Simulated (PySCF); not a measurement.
# Lu(OH)3: structure and properties

Computed with PySCF 2.14.0. Level: r2SCAN, Lu lcecp-1-SVP with ECP60, O def2-SVP, H def2-SVP; scalar-relativistic core potentials, no spin–orbit coupling.

## 1. Starting geometry

7 atoms, charge 0, spin multiplicity 1.

Bond lengths: Lu1–O2 2.099 Å, Lu1–O4 2.099 Å, Lu1–O6 2.099 Å, O2–H3 0.966 Å, O4–H5 0.966 Å, O6–H7 0.966 Å. Angles: O2–Lu1–O4 120.0°, O2–Lu1–O6 120.0°, O4–Lu1–O6 120.0°, Lu1–O2–H3 158.7°, Lu1–O4–H5 158.7°, Lu1–O6–H7 158.7°.

Geometry (Å):

```xyz
7
charge 0, multiplicity 1
Lu    0.0000    0.0000    0.0000
O     2.0988    0.0000    0.0000
H     2.9988    0.0000    0.3500
O    -1.0494    1.8176    0.0000
H    -1.4994    2.5970    0.3500
O    -1.0494   -1.8176    0.0000
H    -1.4994   -2.5970    0.3500
```

Formal oxidation states: Lu +3. Each metal's 14 4f electrons lie in its core potential, so multiplicities, spins and levels count the valence alone.

## 2. SCF at the start, singlet

run.py (the lines that set the calculation)

```python
mol = gto.M(atom='''
Lu     0.00000     0.00000     0.00000
O      2.09880     0.00000     0.00000
H      2.99880     0.00000     0.35000
O     -1.04940     1.81760     0.00000
H     -1.49940     2.59700     0.35000
O     -1.04940    -1.81760     0.00000
H     -1.49940    -2.59700     0.35000''',
    basis={'Lu': 'lcecp-1-SVP', 'O': 'def2-SVP', 'H': 'def2-SVP'},
    ecp={'Lu': 'lcecp-1-SVP'},
    charge=0, spin=0)
mf = dft.RKS(mol, xc='R2SCAN')
mf.grids.atom_grid = (50, 194)  # f atoms: unpruned, at least (60, 302)
mf = mf.density_fit()  # fitting sets: Lu AutoAux, O def2-universal-JKFIT, H def2-universal-JKFIT
mf.conv_tol = 1e-08; mf.max_cycle = 55
mf.kernel(dm0)  # dm0: free metal ions and neutral atoms
```

Run with:

```
> OMP_NUM_THREADS=2 python run.py
```

Q: Estimate wall time and peak memory on 2 threads of Intel Xeon Platinum 8488C (Sapphire Rapids), shared host.

About 5.2 s, with a peak of 0.52 GiB.
